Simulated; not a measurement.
# Cs2Ge: from a guess to a relaxed structure

Aim: relax a trial structure of Cs2Ge and see where it ends.

Method: DFT PBE, scalar-relativistic, plane waves, PAW.

## (1) The starting structure

It takes space group P-3m1 (No. 164, trigonal). Conventional cell: a = 5.372 Å, b = 5.372 Å, c = 10.619 Å, α = 90.00°, β = 90.00°, γ = 120.00°. Cs (site symmetry 3m) has 3 Ge at 4.28 Å as nearest neighbours. Ge (site symmetry -3m) is surrounded by 6 Cs at 4.28 Å.

As a file:

```cif
data_structure
_symmetry_space_group_name_H-M 'P 1'
_symmetry_Int_Tables_number 1
_cell_length_a 5.3722
_cell_length_b 5.3722
_cell_length_c 10.6189
_cell_angle_alpha 90.000
_cell_angle_beta 90.000
_cell_angle_gamma 120.000
_cell_volume 265.41
loop_
_atom_site_label
_atom_site_type_symbol
_atom_site_fract_x
_atom_site_fract_y
_atom_site_fract_z
_atom_site_occupancy
Cs1 Cs 0.33333 0.66667 0.77825 1
Cs2 Cs 0.66667 0.33333 0.22175 1
Ge1 Ge 0.00000 0.00000 0.50000 1
```

A structure generator made this guess: close-packed layers stacked ABC|A (P-3m1, No. 164). Lengths come from tabulated atomic sizes and are only a guess.

## (2) A first look at the guess

input.yaml

```yaml
crystal:
  lattice:
    - [5.37219847, 0.0, 0.0]
    - [-2.68609923, 4.65246035, 0.0]
    - [0.0, 0.0, 10.6188909]
  atoms:
    - { symbol: Cs, position: [0.33333333, 0.66666667, 0.77825026] }
    - { symbol: Cs, position: [0.66666667, 0.33333333, 0.22174974] }
    - { symbol: Ge, position: [0.0, 0.0, 0.5] }
basis:
  ecutwfc: 420
kpoints:
  mp_grid: { grid: [6, 6, 2] }
hamiltonian:
  xc: pbe
scf:
  occupations: { method: gaussian, width: 0.1 }
  lower_state_search: "off"
output:
  forces: true
  stress: true
  eigenvalues: true
```

On the command line:

```
$ dft run input.yaml --threads 1 --pin off --max-ram 2048MiB --backend cpu --events-out ev --progress --plain --runs-dir out
```

Output, cut to the lines that bear on the results:

```text
[...]
SCF converged after 9 iterations
Free energy (F): -15634.895496 eV
[...]
E sigma→0 (E₀):  -15634.888098 eV
Entropy (-TS):   -0.014796 eV (-4.932 meV/atom)
Fermi energy:    2.042386 eV
[...]
--- Forces (eV/Å), atoms counted from 1 ---
  atom   1  Cs    -0.00000000    -0.00000000    -0.48385128
  atom   2  Cs     0.00000000     0.00000000     0.48385128
  atom   3  Ge     0.00000000     0.00000000     0.00000000
[...]
--- Stress (GPa, compression-positive) ---
       -0.928388      -0.000000      -0.000000
       -0.000000      -0.928388      -0.000000
       -0.000000      -0.000000      -1.662807
  P = ⅓ Tr σ = -1.1732 GPa (-11.732 kbar)
--- Band table (eV; the first three rows and the last of 14) ---
  k-point 0: bands = ["-22.6306", "-22.6306", "-22.4943", "-22.4943", "-22.4471", "-21.3094", "-21.3071", "-8.1660", "-8.0831", "-8.0667", "-8.0667", "-8.0601", "-8.0601", "-5.2676", "1.1973", "1.2776", "2.6800", "2.6800", "3.7103", "4.1500"]
[...]
```

Run time: 4.8 s. Hardware: 1 thread of Arm Neoverse V2, shared host; peak memory 0.44 GiB.

Read-out: pressure -1.2 GPa, largest force 0.48 eV/Å, gap on this mesh none (metal). A cheap, loose relaxation comes first.

## (3) Rough relaxation on the coarse mesh

input.yaml, as its differences from that of step 2:

```diff
@@ -22 +22,6 @@
   eigenvalues: true
+relax:
+  adjacent_minimum: "off"
+  f_tol: 0.04
+  max_steps: 70
+  cell: { stress_tol: 0.4 }
```

On the command line:

```
$ dft run input.yaml --threads 1 --pin off --max-ram 2048MiB --backend cpu --events-out ev --progress --plain --runs-dir out
```

Output:

```text
Warning: RAYON_NUM_THREADS=1 ignored (pool sized by the plan → 1); use --threads N
Engine: dft, aarch64-unknown-linux-gnu
Pseudopotentials: kind: paw
Pseudopotential: Cs, paw, valence charge 9, recommended cutoff 420 eV (normal), Cs.paw
Pseudopotential: Ge, paw, valence charge 14, recommended cutoff 420 eV (normal), Ge.paw
Functional definition: PBE
  parameter kappa = 0.804
  parameter beta = 0.06672455060314922
  exchange = pbe_x(kappa = kappa, mu = beta*pi^2/3)
  correlation = pbe_c(beta = beta)
Crystal: 3 atoms, lattice volume = 265.408 Å³
Basis set: ecut = 420 eV, 5177 PW (Γ), exchange–correlation on 72×72×144 points (8 copies of the dense FFT grid, shifted against one another)
Bands: 20, of which v1, the nominal top of the filled ones, is band 16 counted from 1 (15 counted from 0)
Symmetry: 12 space group operations
Space group: P-3m1 (ITA 164), of the structure as read, at distance tolerance 6.4e-5 Å
k-points: 14 of 72
Non-local potential: Cs, projectors of the file, l = 0: 3, l = 1: 2, l = 2: 2, l = 3: 2
Non-local potential: Ge, projectors of the file, l = 0: 2, l = 1: 2, l = 2: 3, l = 3: 1
PAW form: soft (Blöchl's): semilocal exchange-correlation on the pseudo side does not see the compensation charge
PAW one-centre angular grid: Cs, 194 points (default); XC on 64 Gauss nodes
PAW one-centre angular grid: Ge, 590 points (default); XC on 64 Gauss nodes
Initial density: superposition of atomic densities (neutral atoms: chi_scale 0, normalization atom), corrected by the library's trained network
Initial wavefunctions: pseudopotential atomic-orbital guess
Functional: x = pbe(κ = 0.804, μ = 0.2195149727645171), c = pbe(β = 0.06672455060314922)
SCF iter   1: F=—  HF=-15634.917154 eV  |F-HF|=—  |Δ(HF+E_count)|=         —  Δρ=3.96e-3  dr2=1.05e-1  ethr=1.77e-3  ⟨swp⟩=6.9  Hψ=1438  notcnv=0
preconditioner: auto → Resta (q_TF=auto, 1.918 Å⁻¹)  ε∞=10.5  [insulator: Δε(μ)=0.273 eV  Ē_g=1.478 eV  σ=0.100 eV  W_gap=0.86  n_scr=36 (ndim 8)  ℏωp=4.6 eV  f_vac=0.000  D(μ)=2.08/eV (n_scr^D=4)  ε∞_Penn≈10.5]
SCF iter   2: F=—  HF=-15634.902272 eV  |F-HF|=—  |Δ(HF+E_count)|=   1.49e-2  Δρ=2.21e-3  dr2=3.04e-2  ethr=3.29e-4  ⟨swp⟩=1.2  Hψ=397  notcnv=0
SCF iter   3: F=—  HF=-15634.896639 eV  |F-HF|=—  |Δ(HF+E_count)|=   5.63e-3  Δρ=7.35e-4  dr2=6.58e-3  ethr=9.51e-5  ⟨swp⟩=2.0  Hψ=474  notcnv=0
SCF iter   4: F=—  HF=-15634.895362 eV  |F-HF|=—  |Δ(HF+E_count)|=   1.28e-3  Δρ=3.37e-4  dr2=8.61e-4  ethr=2.06e-5  ⟨swp⟩=2.1  Hψ=499  notcnv=0
SCF iter   5: F=—  HF=-15634.895421 eV  |F-HF|=—  |Δ(HF+E_count)|=   5.92e-5  Δρ=1.63e-4  dr2=2.93e-4  ethr=2.69e-6  ⟨swp⟩=2.0  Hψ=415  notcnv=0
SCF iter   6: F=—  HF=-15634.895449 eV  |F-HF|=—  |Δ(HF+E_count)|=   2.75e-5  Δρ=4.68e-5  dr2=1.23e-5  ethr=9.14e-7  ⟨swp⟩=2.1  Hψ=477  notcnv=0
SCF iter   7: F=—  HF=-15634.895496 eV  |F-HF|=—  |Δ(HF+E_count)|=   4.73e-5  Δρ=2.04e-5  dr2=2.26e-6  ethr=3.85e-8  ⟨swp⟩=2.0  Hψ=504  notcnv=0
SCF iter   8: F=—  HF=-15634.895496 eV  |F-HF|=—  |Δ(HF+E_count)|=   2.63e-7  Δρ=4.63e-6  dr2=1.65e-7  ethr=7.07e-9  ⟨swp⟩=2.0  Hψ=504  notcnv=0
SCF iter   9: F=-15634.895496 eV  HF=-15634.895496 eV  |F-HF|=2.06e-8  |Δ(HF+E_count)|=   1.68e-7  Δρ=1.54e-6  dr2=1.92e-8  ethr=3.13e-10  ⟨swp⟩=7.3  Hψ=1328  notcnv=0
SCF 1 converged in 9 iterations: F = -15634.895496 eV  dr2 = 1.92e-8
relax step   1: F+E_penalty+E_count = -15634.89549629 eV  Δ(F+E_penalty+E_count) = +0.000e0 eV  max|allowed force component| = 4.839e-1 eV/Å  Δτ_max = 0.0000 Å  P = -1.173 GPa  Ω = 265.408 Å³  (9 SCF iters, dr2 threshold 1.00e-7 eV, accepted)
Crystal: 3 atoms, lattice volume = 263.633 Å³
Basis set: ecut = 420 eV, 5093 PW (Γ), exchange–correlation on 72×72×144 points (8 copies of the dense FFT grid, shifted against one another)
Initial density: handed on by an earlier stage of this run
Initial wavefunctions: those handed on with the density
iter 1 solved again at ethr=6.77e-4 eV; its pass at ethr=3.10e-3 eV (dr2=2.17e-1 eV) is discarded
SCF iter   1: F=—  HF=-15635.067211 eV  |F-HF|=—  |Δ(HF+E_count)|=         —  Δρ=2.46e-3  dr2=1.83e-1  ethr=6.77e-4  ⟨swp⟩=1.0  Hψ=1589  notcnv=0
preconditioner: auto → LDOS  [insulator: Δε(μ)=0.107 eV  Ē_g=8.729 eV  σ=0.100 eV  W_gap=0.55  n_scr=36 (ndim 8)  ℏωp=9.7 eV  f_vac=0.092  D(μ)=4.31/eV (n_scr^D=22)  ε∞_Penn≈2.2  β→1.0]
SCF iter   2: F=—  HF=-15635.071247 eV  |F-HF|=—  |Δ(HF+E_count)|=   4.04e-3  Δρ=2.67e-3  dr2=2.32e-1  ethr=5.72e-4  ⟨swp⟩=3.0  Hψ=494  notcnv=0
SCF iter   3: F=—  HF=-15635.041983 eV  |F-HF|=—  |Δ(HF+E_count)|=   2.93e-2  Δρ=4.77e-4  dr2=5.95e-3  ethr=5.72e-4  ⟨swp⟩=1.7  Hψ=379  notcnv=0
SCF iter   4: F=—  HF=-15635.041300 eV  |F-HF|=—  |Δ(HF+E_count)|=   6.83e-4  Δρ=2.08e-4  dr2=9.36e-4  ethr=1.86e-5  ⟨swp⟩=2.1  Hψ=402  notcnv=0
SCF iter   5: F=—  HF=-15635.041234 eV  |F-HF|=—  |Δ(HF+E_count)|=   6.64e-5  Δρ=7.91e-5  dr2=5.70e-5  ethr=2.93e-6  ⟨swp⟩=2.6  Hψ=493  notcnv=0
SCF iter   6: F=—  HF=-15635.041256 eV  |F-HF|=—  |Δ(HF+E_count)|=   2.22e-5  Δρ=3.49e-5  dr2=4.18e-6  ethr=1.78e-7  ⟨swp⟩=2.0  Hψ=505  notcnv=0
SCF iter   7: F=-15635.041254 eV  HF=-15635.041254 eV  |F-HF|=1.06e-7  |Δ(HF+E_count)|=   2.22e-6  Δρ=7.51e-6  dr2=2.87e-7  ethr=9.37e-10  ⟨swp⟩=5.6  Hψ=1559  notcnv=0
SCF 2 converged in 7 iterations: F = -15635.041254 eV  dr2 = 2.87e-7
relax step   2: F+E_penalty+E_count = -15635.04125384 eV  Δ(F+E_penalty+E_count) = -1.458e-1 eV  max|allowed force component| = 4.187e-1 eV/Å  Δτ_max = 0.1504 Å  P = -1.101 GPa  Ω = 263.633 Å³  energy of the carried Pulay correction = +2.265e-5 eV  (7 SCF iters, dr2 threshold 3.00e-7 eV, accepted)
Crystal: 3 atoms, lattice volume = 250.088 Å³
Basis set: ecut = 420 eV, 4841 PW (Γ), exchange–correlation on 72×72×144 points (8 copies of the dense FFT grid, shifted against one another)
iter 1 solved again at ethr=6.34e-4 eV; its pass at ethr=3.10e-3 eV (dr2=2.03e-1 eV) is discarded
SCF iter   1: F=—  HF=-15635.296938 eV  |F-HF|=—  |Δ(HF+E_count)|=         —  Δρ=2.78e-3  dr2=2.01e-1  ethr=6.34e-4  ⟨swp⟩=1.0  Hψ=1790  notcnv=0
preconditioner: auto → LDOS  [metal: Δε(μ)=0.035 eV  Ē_g=8.734 eV  σ=0.100 eV  W_gap=0.19  n_scr=36 (ndim 8)  ℏωp=10.0 eV  f_vac=0.189  D(μ)=6.93/eV (n_scr^D=36)  β→1.0]
SCF iter   2: F=—  HF=-15635.274634 eV  |F-HF|=—  |Δ(HF+E_count)|=   2.23e-2  Δρ=2.09e-3  dr2=5.26e-2  ethr=6.29e-4  ⟨swp⟩=2.8  Hψ=480  notcnv=0
SCF iter   3: F=—  HF=-15635.264707 eV  |F-HF|=—  |Δ(HF+E_count)|=   9.93e-3  Δρ=5.73e-4  dr2=3.15e-3  ethr=1.64e-4  ⟨swp⟩=2.1  Hψ=437  notcnv=0
SCF iter   4: F=—  HF=-15635.264451 eV  |F-HF|=—  |Δ(HF+E_count)|=   2.56e-4  Δρ=3.65e-4  dr2=7.05e-4  ethr=9.86e-6  ⟨swp⟩=2.7  Hψ=507  notcnv=0
SCF iter   5: F=—  HF=-15635.264296 eV  |F-HF|=—  |Δ(HF+E_count)|=   1.55e-4  Δρ=1.23e-4  dr2=1.40e-4  ethr=2.20e-6  ⟨swp⟩=2.0  Hψ=505  notcnv=0
SCF iter   6: F=—  HF=-15635.264368 eV  |F-HF|=—  |Δ(HF+E_count)|=   7.26e-5  Δρ=5.09e-5  dr2=1.04e-5  ethr=4.39e-7  ⟨swp⟩=2.1  Hψ=409  notcnv=0
SCF iter   7: F=—  HF=-15635.264367 eV  |F-HF|=—  |Δ(HF+E_count)|=   9.77e-7  Δρ=1.29e-5  dr2=6.61e-7  ethr=3.26e-8  ⟨swp⟩=2.0  Hψ=504  notcnv=0
SCF iter   8: F=-15635.264368 eV  HF=-15635.264368 eV  |F-HF|=8.74e-8  |Δ(HF+E_count)|=   7.51e-7  Δρ=5.53e-6  dr2=8.07e-8  ethr=9.37e-10  ⟨swp⟩=7.1  Hψ=1412  notcnv=0
SCF 3 converged in 8 iterations: F = -15635.264368 eV  dr2 = 8.07e-8
relax step   3: F+E_penalty+E_count = -15635.26436795 eV  Δ(F+E_penalty+E_count) = -2.231e-1 eV  max|allowed force component| = 2.816e-1 eV/Å  Δτ_max = 0.1950 Å  P = -0.838 GPa  Ω = 250.088 Å³  energy of the carried Pulay correction = +2.007e-4 eV  (8 SCF iters, dr2 threshold 3.00e-7 eV, accepted)
[... 14 lines left out ...]
relax step   4: F+E_penalty+E_count = -15635.39736715 eV  Δ(F+E_penalty+E_count) = -1.330e-1 eV  max|allowed force component| = 4.864e-2 eV/Å  Δτ_max = 0.1950 Å  P = -0.253 GPa  Ω = 231.672 Å³  energy of the carried Pulay correction = +4.583e-4 eV  (9 SCF iters, dr2 threshold 3.00e-7 eV, accepted)
[... 12 lines left out ...]
relax step   5: F+E_penalty+E_count = -15635.40503682 eV  Δ(F+E_penalty+E_count) = -7.670e-3 eV  max|allowed force component| = 4.099e-2 eV/Å  Δτ_max = 0.0228 Å  P = -0.000 GPa  Ω = 222.840 Å³  energy of the carried Pulay correction = +5.888e-4 eV  (7 SCF iters, dr2 threshold 1.48e-7 eV, accepted)
[... 13 lines left out ...]
relax step   6: F+E_penalty+E_count = -15635.40798003 eV  Δ(F+E_penalty+E_count) = -2.943e-3 eV  max|allowed force component| = 3.101e-2 eV/Å  Δτ_max = 0.0404 Å  P = -0.026 GPa  Ω = 219.883 Å³  energy of the carried Pulay correction = +6.336e-4 eV  (8 SCF iters, dr2 threshold 1.05e-7 eV, accepted)
[... 15 lines left out ...]
relax step   7: F+E_penalty+E_count = -15635.41723765 eV  Δ(F+E_penalty+E_count) = -9.258e-3 eV  max|allowed force component| = 8.914e-4 eV/Å  Δτ_max = 0.1953 Å  P = -0.037 GPa  Ω = 202.490 Å³  energy of the carried Pulay correction = +9.083e-4 eV  (10 SCF iters, accepted)
Basis set: ecut = 420 eV, 3949 PW (Γ), exchange–correlation on 72×72×128 points (8 copies of the dense FFT grid, shifted against one another)
Initial wavefunctions: pseudopotential atomic-orbital guess (no wavefunctions were taken with the density)
iter 1 solved again at ethr=1.55e-6 eV; its pass at ethr=3.10e-3 eV (dr2=4.97e-4 eV) is discarded
SCF iter   1: F=—  HF=-15635.416071 eV  |F-HF|=—  |Δ(HF+E_count)|=         —  Δρ=5.67e-5  dr2=1.17e-6  ethr=1.55e-6  ⟨swp⟩=2.9  Hψ=2118  notcnv=0
eigensolver tolerance schedule: the retry pair's looser diagonalisation over-reported the residual by 424.65 of it (diagonalisation noise at 0.27 of the residual, at the tolerance the schedule requests for it); recorded, not acted on — ethr = c·dr2/N_el stays at c = 1.0e-1
preconditioner: auto → LDOS  [metal: Δε(μ)=0.081 eV  Ē_g=8.682 eV  σ=0.100 eV  W_gap=0.38  n_scr=36 (ndim 8)  ℏωp=11.1 eV  f_vac=0.171  D(μ)=6.60/eV (n_scr^D=36)  β→1.0]
SCF iter   2: F=—  HF=-15635.416099 eV  |F-HF|=—  |Δ(HF+E_count)|=   2.75e-5  Δρ=4.75e-5  dr2=2.85e-6  ethr=3.65e-9  ⟨swp⟩=2.1  Hψ=509  notcnv=0
SCF iter   3: F=—  HF=-15635.416095 eV  |F-HF|=—  |Δ(HF+E_count)|=   3.75e-6  Δρ=1.08e-5  dr2=1.74e-7  ethr=3.65e-9  ⟨swp⟩=2.0  Hψ=508  notcnv=0
SCF iter   4: F=—  HF=-15635.416095 eV  |F-HF|=—  |Δ(HF+E_count)|=   3.09e-7  Δρ=1.83e-6  dr2=5.65e-9  ethr=5.45e-10  ⟨swp⟩=2.0  Hψ=506  notcnv=0
SCF iter   5: F=-15635.416095 eV  HF=-15635.416095 eV  |F-HF|=6.37e-11  |Δ(HF+E_count)|=   6.14e-9  Δρ=3.93e-7  dr2=5.69e-10  ethr=6.00e-12  ⟨swp⟩=6.2  Hψ=1301  notcnv=0
SCF 8 converged in 5 iterations: F = -15635.416095 eV  dr2 = 5.69e-10
relax step   8: F+E_penalty+E_count = -15635.41609461 eV  Δ(F+E_penalty+E_count) = +1.143e-3 eV  max|allowed force component| = 9.340e-4 eV/Å  Δτ_max = 0.0000 Å  P = -0.037 GPa  Ω = 202.490 Å³  stress off target by 7.26e-2 GPa  SCF on the basis re-selected at this cell (its energy is not comparable with the rows above)  (5 SCF iters)
basis re-selected at this cell: Δ(F+E_penalty+E_count) = +1.143e-3 eV, ΔP = -0.000 GPa vs the last step (what re-selecting the basis moved, of the pressure what is left beyond the Pulay correction that the steps carried, after the strain that the cell walked since its last selection, with what the two solves' SCF thresholds leave and, on support functions, any second-order correction that the steps lacked; it is no measure of the basis error at this ecutwfc). The dense FFT grid was sized anew with the basis: this SCF ran on 36×36×64 points, the steps before it on 36×36×72, so part of this shift can come from that change (see relax.cell in the input reference). This SCF's stress stands 7.26e-2 GPa from its target on what of the cell is left free (relax.cell.stress_tol is 4.00e-1 GPa) and its largest allowed force component is 9.34e-4 eV/Å (relax.f_tol is 4.00e-2 eV/Å): within both
SCF converged after 5 iterations
Free energy (F): -15635.416095 eV
Harris-Foulkes:  -15635.416095 eV  (|F-HF|=6.37e-11)
Internal energy: -15635.383080 eV  (E = F + TS)
E sigma→0 (E₀):  -15635.399587 eV
Entropy (-TS):   -0.033015 eV (-11.005 meV/atom)
Fermi energy:    3.288804 eV
--- Per-component energies (eV) ---
  E_band       = -358.834363
  E_kinetic    = 392.494551
  E_local      = -4249.706210  (includes V_loc(G=0)·N_el)
  E_nonlocal   = 475.317325
  E_hartree    = 1842.323363
  E_xc         = -421.383714
  E_vxc        = -313.597152  (∫ρ·V_xc dr)
  E_paw        = -12149.770766  (= ΣΔE_a)
  E_vpaw       = -347.990298  (= ΣTr[D̂ρ^β])
  E_aug_tail   = 0.000286  (compensation charges beyond the density's cutoff)
  E_ewald      = -1524.657915
  E_smearing   = -0.033015  (= −TS)
  E_closure    = 0.000000  (closes the sum)
  Σ components = -15635.416095   (vs F -15635.416095, Δ=0.00e0)
--- Forces (eV/Å), atoms counted from 1 ---
  atom   1  Cs     0.00000000     0.00000000    -0.00093399
  atom   2  Cs    -0.00000000     0.00000000     0.00093399
  atom   3  Ge    -0.00000000     0.00000000     0.00000000
  max |Σ_I F_I| component: 2.89e-19 eV/Å
--- Stress (GPa, compression-positive) ---
       -0.072619       0.000000      -0.000000
        0.000000      -0.072619      -0.000000
        0.000000      -0.000000       0.032785
  P = ⅓ Tr σ = -0.0375 GPa (-0.375 kbar)
--- Band table (eV; the first three rows and the last of 14) ---
  k-point 0: bands = ["-20.9637", "-20.9637", "-20.8425", "-20.8425", "-20.7981", "-19.4730", "-19.4668", "-6.5780", "-6.2943", "-6.1974", "-6.1974", "-6.1890", "-6.1890", "-3.8135", "2.4482", "2.9087", "3.9173", "3.9173", "5.7326", "6.0620"]
  k-point 1: bands = ["-20.9637", "-20.9637", "-20.8425", "-20.8425", "-20.7981", "-19.4704", "-19.4694", "-6.5143", "-6.3699", "-6.1947", "-6.1947", "-6.1916", "-6.1916", "-3.7925", "2.0578", "3.9062", "3.9062", "3.9834", "4.3903", "6.5295"]
  k-point 2: bands = ["-20.9637", "-20.9636", "-20.8426", "-20.8425", "-20.7980", "-19.4686", "-19.4629", "-6.5422", "-6.2920", "-6.2824", "-6.2635", "-6.2183", "-6.2011", "-3.7682", "2.6776", "2.8663", "3.7604", "3.8523", "5.5748", "5.9695"]
  k-point 13: bands = ["-20.9635", "-20.9635", "-20.8428", "-20.8428", "-20.7979", "-19.4513", "-19.4513", "-6.4888", "-6.4042", "-6.4042", "-6.3985", "-6.2982", "-6.2982", "-3.6573", "2.8177", "2.8177", "3.3014", "4.8727", "5.1670", "5.1670"]
--- Relaxed structure (7 steps of the walk, 7 accepted, 1 SCFs on fresh bases) ---
  F+E_penalty+E_count = -15635.41609461 eV   max|allowed force component| = 9.340e-4 eV/Å   (the final SCF, on the basis selected at the relaxed cell)
  cell:  # Å, volume = 202.4899 Å³
    - [4.966129340514307, -2.668549929511753e-9, -4.9639748371473655e-17]
    - [-2.4830646679461212, 4.300794168698926, -4.963974833765246e-17]
    - [-9.811980619266875e-17, -1.6994848926642055e-16, 9.480616730047869]
  atoms:
    - { symbol: Cs, position: [0.33333333333333337, 0.6666666666666666, 0.7474077190268685] }
    - { symbol: Cs, position: [0.6666666666666667, 0.33333333333333337, 0.25259228097313147] }
    - { symbol: Ge, position: [0.0, 0.0, 0.5] }
```

Wall time 38 s (1 thread of Arm Neoverse V2, shared host); peak memory 0.47 GiB.

Relaxation path:

```csv
step,energy from step 1 (eV/cell),largest force component (eV/Å),pressure (GPa),volume (Å³)
1,0.0000,0.4839,-1.17,265.41
2,-0.1458,0.4187,-1.10,263.63
3,-0.3689,0.2816,-0.84,250.09
4,-0.5019,0.0486,-0.25,231.67
5,-0.5095,0.0410,0.00,222.84
6,-0.5125,0.0310,-0.03,219.88
7,-0.5217,0.0009,-0.04,202.49
8,-0.5206,0.0009,-0.04,202.49
```

Step 1 is the start. Step 8 repeats the geometry before it on a plane-wave basis chosen anew for that cell, so its energy need not be comparable with the rows above.

|  | before | after | change |
| --- | --- | --- | --- |
| a (Å) | 5.372 | 4.966 | -7.6 % |
| b (Å) | 5.372 | 4.966 | -7.6 % |
| c (Å) | 10.619 | 9.481 | -10.7 % |
| volume (Å³/atom) | 88.47 | 67.50 | -23.7 % |
| shortest distance (Å) | 4.284 | 3.704 | -13.5 % |
| space group (0.01 Å) | P-3m1 | P-3m1 | same |

The run keeps the 12 symmetry operations of the start, so it could not have lowered the symmetry.

[end of part 1 of 2]
